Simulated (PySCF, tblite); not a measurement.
**C₅H₅N₂Se radical: geometry, infrared bands and EPR parameters**

What infrared bands and EPR parameters should C₅H₅N₂Se radical (`C=C[Se]C1=C[N]C=N1`) show?

Computed with tblite 0.8.0 and PySCF 2.14.0, with density-fitted response routines of our own, on a single molecule in the gas phase. Atoms count from 0, in the outputs and in this text.

## 1. Starting geometry

13 atoms, charge 0, multiplicity 2; geometry from: force field or distance geometry start.

Bonds of the start (Å): C0–C1 1.34, C1–Se2 1.90, Se2–C3 1.92, C3–C4 1.35, C4–N5 1.43, N5–C6 1.43, C6–N7 1.29, N7–C3 1.44, C0–H8 1.07, C0–H9 1.11, C1–H10 1.09, C4–H11 1.08, C6–H12 1.09.

## 2. Geometry optimisation with GFN2-xTB

What the job is given:

```
{"job": {"kind": "relax", "xc": "GFN2-xTB", "basis": "xTB"}, "charge": 0, "multiplicity": 2}
C      2.443000     0.615000     0.384900
C      2.338100    -0.620600    -0.135500
Se     0.831700    -1.221000    -1.116600
C     -0.810800    -0.429900    -0.504800
C     -1.876300    -1.103100    -0.018500
N     -2.891000    -0.151300     0.332400
C     -2.304000     1.117100     0.025800
N     -1.107600     0.975600    -0.444200
H      3.318700     0.896600     0.939200
H      1.621100     1.342300     0.250500
H      3.159100    -1.322700     0.028500
H     -1.941200    -2.182800     0.059400
H     -2.785200     2.085400     0.181200
```

Started as:

```bash
OMP_NUM_THREADS=1 python probes_run.py task.json out
```

The driver reads the jobs from task.json and runs them one after another.

What it wrote:

```text
step      E/eV     max force
  0    -602.36877    3.627
  1    -602.83309    1.366
  2    -602.94222    1.258
  3    -603.05387    0.970
  4    -603.13040    0.535
  5    -603.14951    0.461
  6    -603.16922    0.400
  7    -603.18851    0.438
  8    -603.20001    0.281
  9    -603.20638    0.203
 10    -603.21003    0.222
 11    -603.21536    0.240
 12    -603.22394    0.371
 13    -603.23520    0.366
 14    -603.24647    0.259
 15    -603.25638    0.285
 16    -603.26528    0.335
 17    -603.27501    0.373
 18    -603.28589    0.340
 19    -603.29757    0.350
 20    -603.31262    0.340
 21    -603.33265    0.389
 22    -603.35162    0.344
 23    -603.36391    0.293
 24    -603.37340    0.288
 25    -603.37968    0.293
 26    -603.38435    0.250
 27    -603.38891    0.176
 28    -603.39334    0.108
 29    -603.39554    0.125
 30    -603.39821    0.137
 31    -603.40039    0.113
 32    -603.40237    0.118
 33    -603.40394    0.150
 34    -603.40546    0.161
 35    -603.40729    0.138
 36    -603.40932    0.104
 37    -603.41096    0.078
 38    -603.41202    0.074
 39    -603.41277    0.075
 40    -603.41349    0.070
 41    -603.41412    0.057
 42    -603.41460    0.065
 43    -603.41502    0.065
 44    -603.41555    0.099
 45    -603.41636    0.132
 46    -603.41752    0.137
 47    -603.41895    0.101
 48    -603.42051    0.112
 49    -603.42214    0.110
 50    -603.42435    0.200
 51    -603.42678    0.193
 52    -603.42942    0.128
 53    -603.43057    0.112
 54    -603.43149    0.070
 55    -603.43191    0.067
 56    -603.43249    0.045
 57    -603.43275    0.043
 58    -603.43307    0.044
 59    -603.43326    0.038
 60    -603.43341    0.023
 61    -603.43349    0.020
 62    -603.43355    0.017
 63    -603.43360    0.016
 64    -603.43364    0.017
 65    -603.43368    0.015
 66    -603.43371    0.015
 67    -603.43374    0.015
 68    -603.43380    0.021
 69    -603.43388    0.026
 70    -603.43398    0.027
 71    -603.43408    0.028
 72    -603.43416    0.029
 73    -603.43424    0.026
 74    -603.43432    0.030
 75    -603.43442    0.041
 76    -603.43456    0.045
 77    -603.43474    0.036
 78    -603.43492    0.033
 79    -603.43506    0.026
 80    -603.43512    0.020
 81    -603.43518    0.019
 82    -603.43528    0.026
 83    -603.43545    0.032
 84    -603.43567    0.033
 85    -603.43585    0.028
 86    -603.43594    0.029
 87    -603.43599    0.024
 88    -603.43603    0.016
 89    -603.43607    0.011
 90    -603.43609    0.007
```

Step by step: (not every step is listed)

| step | energy from step 0 (eV) | largest force (eV/Å) |
| --- | --- | --- |
| 0 | 0.0000 | 3.6266 |
| 1 | -0.4643 | 1.3660 |
| 2 | -0.5734 | 1.2579 |
| 3 | -0.6851 | 0.9703 |
| 4 | -0.7616 | 0.5355 |
| 5 | -0.7807 | 0.4611 |
| 6 | -0.8004 | 0.4000 |
| 7 | -0.8197 | 0.4380 |
| 8 | -0.8312 | 0.2809 |
| 15 | -0.8876 | 0.2854 |
| 22 | -0.9828 | 0.3440 |
| 29 | -1.0268 | 0.1254 |
| 36 | -1.0405 | 0.1039 |
| 43 | -1.0462 | 0.0650 |
| 50 | -1.0556 | 0.2004 |
| 57 | -1.0640 | 0.0430 |
| 64 | -1.0649 | 0.0170 |
| 71 | -1.0653 | 0.0280 |
| 78 | -1.0661 | 0.0332 |
| 85 | -1.0671 | 0.0276 |
| 86 | -1.0672 | 0.0290 |
| 87 | -1.0672 | 0.0241 |
| 88 | -1.0673 | 0.0156 |
| 89 | -1.0673 | 0.0113 |
| 90 | -1.0673 | 0.0071 |

Close pairs (by a distance rule), those that changed most:

| bond | before (Å) | after (Å) | change (Å) |
| --- | --- | --- | --- |
| C4–N5 | 1.435 | 1.309 | -0.126 |
| C3–N7 | 1.438 | 1.346 | -0.092 |
| C3–C4 | 1.351 | 1.439 | +0.089 |
| Se2–C3 | 1.923 | 1.840 | -0.083 |
| N5–C6 | 1.431 | 1.361 | -0.070 |
| C6–N7 | 1.293 | 1.322 | +0.029 |
| C0–H9 | 1.106 | 1.078 | -0.027 |
| C0–C1 | 1.345 | 1.323 | -0.022 |

The next job starts from the end point, and lists it.

## 3. Infrared spectrum with GFN2-xTB

What the job is given:

```
{"job": {"kind": "ir", "xc": "GFN2-xTB", "basis": "xTB"}, "charge": 0, "multiplicity": 2}
C      2.255819     0.750746     0.224491
C      2.293571    -0.537358    -0.072873
Se     0.794768    -1.670195    -0.370082
C     -0.698695    -0.616488    -0.160861
C     -2.064785    -1.052512    -0.286437
N     -2.841488    -0.021443    -0.067601
C     -1.983901     1.005186     0.180527
N     -0.698965     0.696387     0.136596
H      3.166811     1.306696     0.376148
H      1.318257     1.274179     0.323943
H      3.214270    -1.096419    -0.181215
H     -2.427939    -2.035372    -0.516961
H     -2.332112     1.997078     0.396596
```

What it wrote:

```text
mode    cm-1     km/mol
  1      46.8      0.71
  2      98.3      0.15
  3     150.1      1.68
  4     176.0      0.08
  5     230.5      1.18
  6     338.9      2.16
  7     383.8      3.85
  8     517.6     19.95
  9     542.2      5.86
 10     542.9      2.15
 11     583.1      1.72
 12     772.4      5.56
 13     821.6      1.84
 14     875.8      4.22
 15     885.6      5.66
 16     935.3     19.70
 17     986.4     11.64
 18     986.7     40.92
 19    1037.7     36.33
 20    1110.7      1.71
 21    1190.4     45.93
 22    1221.6     40.96
 23    1223.4     15.19
 24    1268.7     45.18
 25    1351.3     12.70
 26    1377.8     46.01
 27    1485.6    155.64
 28    1606.9     12.85
 29    3032.1     13.23
 30    3075.6      2.23
 31    3117.5     12.34
 32    3150.6     17.17
 33    3155.7     15.66
```

Which atoms move in the most intense modes:

| cm⁻¹ | km/mol | atoms |
| --- | --- | --- |
| 518 | 19.9 | H8 18 %, N7 16 %, C1 12 %, H12 12 % |
| 987 | 40.9 | H9 53 %, H10 34 % |
| 1038 | 36.3 | H11 57 %, C3 20 %, C6 10 % |
| 1190 | 45.9 | C3 35 %, N7 14 %, C6 13 %, N5 12 % |
| 1222 | 41.0 | C3 30 %, C6 21 %, C4 20 % |
| 1269 | 45.2 | N7 28 %, N5 21 %, C6 17 %, C3 13 % |
| 1378 | 46.0 | N7 23 %, C6 19 %, C4 19 %, C3 16 % |
| 1486 | 155.6 | C4 30 %, N5 28 %, C6 21 % |

## 4. EPR parameters: B3LYP/def2-TZVP-core+pcH-1

Settings changed since step 3:

```diff
@@ -1,2 +1,2 @@
-{"job": {"kind": "ir", "xc": "GFN2-xTB", "basis": "xTB"}, "charge": 0, "multiplicity": 2}
+{"job": {"kind": "epr", "basis": "pcH-1"}, "charge": 0, "multiplicity": 2}
 C      2.255819     0.750746     0.224491
```

Method: UKS B3LYP, def2-TZVP-core on Se, pcH-1 on C H N, non-relativistic, mean-field spin-orbit, GIAO.

What it wrote:

```text
UKS, coarse grid
  cycle   1  E = -2704.46869661  |g| = 1.51e+00
  cycle   2  E = -2704.29605775  |g| = 9.56e-01
  cycle   3  E = -2704.37381339  |g| = 6.70e-01
  cycle   4  E = -2704.56860622  |g| = 1.51e-01
  cycle   5  E = -2704.57966674  |g| = 4.97e-02
  cycle   6  E = -2704.58078684  |g| = 2.00e-02
  cycle   7  E = -2704.58095193  |g| = 6.84e-03
  cycle   8  E = -2704.58097643  |g| = 2.28e-03
  cycle   9  E = -2704.58098350  |g| = 9.37e-04
UKS, final grid
  cycle   1  E = -2704.58100025  |g| = 1.19e-03
  cycle   2  E = -2704.58099900  |g| = 2.16e-03
  cycle   3  E = -2704.58100109  |g| = 2.88e-04
  cycle   4  E = -2704.58100115  |g| = 1.50e-04
  cycle   5  E = -2704.58100120  |g| = 1.19e-04
  cycle   6  E = -2704.58100121  |g| = 2.44e-05
  cycle   7  E = -2704.58100121  |g| = 1.71e-05
E = -2704.58100121 Eh   <S^2> = 0.7611 (exact 0.7500)
g shifts (ppm)      1          2          3
  rmc          -176       -176       -176
  gc            -15         47         37
  oz_so        -231       9483      23139
  total        -422       9355      23001
hyperfine (MHz)  atom isotope    a_iso     a_fc   dipolar eigenvalues
    0   13C       9.49       9.82     -9.81     -8.91     18.72
    1   13C     -10.79     -11.00     -7.30      2.96      4.35
    2  77Se      16.11      28.37   -139.49   -122.51    262.00
    3   13C      25.54      23.83    -27.06    -24.48     51.54
    4   13C      12.62      12.94    -20.80    -19.11     39.91
    5   14N      -1.67      -1.56     -0.99     -0.63      1.62
    6   13C      32.32      32.84    -29.69    -27.44     57.13
    7   14N      -5.47      -5.48     -6.86      3.42      3.45
    8    1H      -8.40      -8.36     -4.94     -0.60      5.53
    9    1H      -8.33      -8.35     -2.44     -1.42      3.85
   10    1H       1.71       1.65     -1.57     -1.01      2.58
   11    1H     -18.92     -18.89    -10.24     -2.47     12.71
   12    1H     -26.10     -26.03    -14.28     -1.53     15.81
```

It took 3.4 min on 1 thread of AMD EPYC 7R43, shared host; peak memory 1.3 GiB.

Principal g values 2.00190, 2.01167, 2.02532; g(iso) = 2.01296, against 2.00232 for a free electron.

Hyperfine couplings, nucleus by nucleus at this fixed geometry (no averaging over rotations):

| nuclei | isotope | a(iso) (MHz) | a(iso) (G, at g = 2.0023) | largest dipolar term (MHz) |
| --- | --- | --- | --- | --- |
| C6 | 13C | 32.3 | 11.5 | 57.1 |
| H12 | 1H | -26.1 | -9.3 | 15.8 |
| C3 | 13C | 25.5 | 9.1 | 51.5 |
| H11 | 1H | -18.9 | -6.7 | 12.7 |
| Se2 | 77Se | 16.1 | 5.7 | 262.0 |
| C4 | 13C | 12.6 | 4.5 | 39.9 |
| C1 | 13C | -10.8 | -3.9 | -7.3 |
| C0 | 13C | 9.5 | 3.4 | 18.7 |
| H8 | 1H | -8.4 | -3.0 | 5.5 |
| H9 | 1H | -8.3 | -3.0 | 3.9 |
| N7 | 14N | -5.5 | -2.0 | -6.9 |
| H10 | 1H | 1.7 | 0.6 | 2.6 |
| N5 | 14N | -1.7 | -0.6 | 1.6 |

Mulliken spin populations:

C0 0.13; C1 -0.07; Se2 0.26; C3 0.27; C4 0.22; N5 -0.01; C6 0.33; N7 -0.10; H8 -0.01; H9 0.00; H10 0.00; H11 -0.01; H12 -0.02

In first order the couplings over 0.8 MHz of 1H, 14N give 280 distinct lines over 27.7 G.

Orbitals, density, ELF and potential are computed afterwards from the orbital file.

ELF in a plane through or near 13 of the atoms.

Values, 10 rows by 14 columns:
```
0.00 0.00 0.00 0.00 0.00 0.00 0.00 0.00 0.00 0.00 0.00 0.00 0.00 0.00
0.00 0.00 0.00 0.00 0.00 0.00 0.00 0.00 0.00 0.05 0.03 0.00 0.00 0.00
0.00 0.00 0.02 0.07 0.02 0.06 0.00 0.02 0.03 0.99 0.99 0.08 0.00 0.00
0.00 0.01 0.97 0.99 0.51 0.99 0.10 0.87 0.32 0.87 0.73 0.02 0.00 0.00
0.00 0.01 0.90 0.98 0.45 0.96 0.14 0.89 0.47 0.21 0.75 0.84 0.43 0.00
0.00 0.00 0.01 0.23 0.61 0.38 0.08 0.52 0.46 0.37 0.45 0.92 0.54 0.00
0.00 0.01 0.95 1.00 0.66 0.73 0.33 0.82 0.69 0.20 0.68 0.03 0.00 0.00
0.00 0.00 0.41 0.79 0.05 0.55 0.31 0.59 0.02 0.88 1.00 0.61 0.00 0.00
0.00 0.00 0.00 0.00 0.02 0.59 0.83 0.58 0.01 0.07 0.47 0.01 0.00 0.00
0.00 0.00 0.00 0.00 0.00 0.01 0.03 0.01 0.00 0.00 0.00 0.00 0.00 0.00
```
The map spans 11.7 Å across and 9.5 Å up, centred on the molecule. Atoms in the plane (x, y in Å): C0 (-2.3, 0.7), C1 (-2.3, -0.7), Se2 (-0.7, -1.8), C3 (0.7, -0.6), C4 (2.1, -1.0), N5 (2.8, 0.1), C6 (1.9, 1.1), N7 (0.7, 0.7), H8 (-3.2, 1.2), H9 (-1.4, 1.2), H10 (-3.2, -1.3), H11 (2.5, -2.0), H12 (2.2, 2.2).

On the surface of density 0.002 e/bohr³ the electrostatic potential runs from -1.86 V near N5 to 1.48 V near H10.

The spin density lies nearest to Se2 21 %; C3, C6 about 19 % each; C4 15 %; C0 6 %.

## 5. What came out

| quantity | value |
| --- | --- |
| strongest single infrared mode (GFN2-xTB) | 1486 cm⁻¹, 156 km/mol |
| zero-point energy (GFN2-xTB) | 54.7 kcal/mol |
| g(iso) (B3LYP) | 2.01296 |
| ⟨S²⟩ | 0.761 (exact 0.75) |
| largest a(iso) | 13C on C6, 32.3 MHz |
| potential on the surface of density 0.002 e/bohr³, 1st and 99th percentile | -1.86 V and 1.48 V |

In words: Over 90 steps the energy fell by 1.067 eV; of the close pairs, C4–N5 changed most, 1.435 to 1.309 Å. All 33 modes are real, so the xTB geometry is a minimum. The strongest single mode, at 1486 cm⁻¹, is spread over several atoms, C4, N5, C6 among them. Unscaled tight-binding wavenumbers are off by several per cent, some by more. Its intensities can rank the bands wrongly. The largest spin populations lie on C6 (0.33 e), C3 (0.27 e), Se2 (0.26 e). The isotropic g lies 10.6 ppt above the free-electron value. The hyperfine terms hold no scalar relativity, which the heavier nuclei need. These values are for one conformer; the search (at its own cheap level) found 2 more, at 1.40, 1.76 kcal/mol, and measured spectra average over such forms.
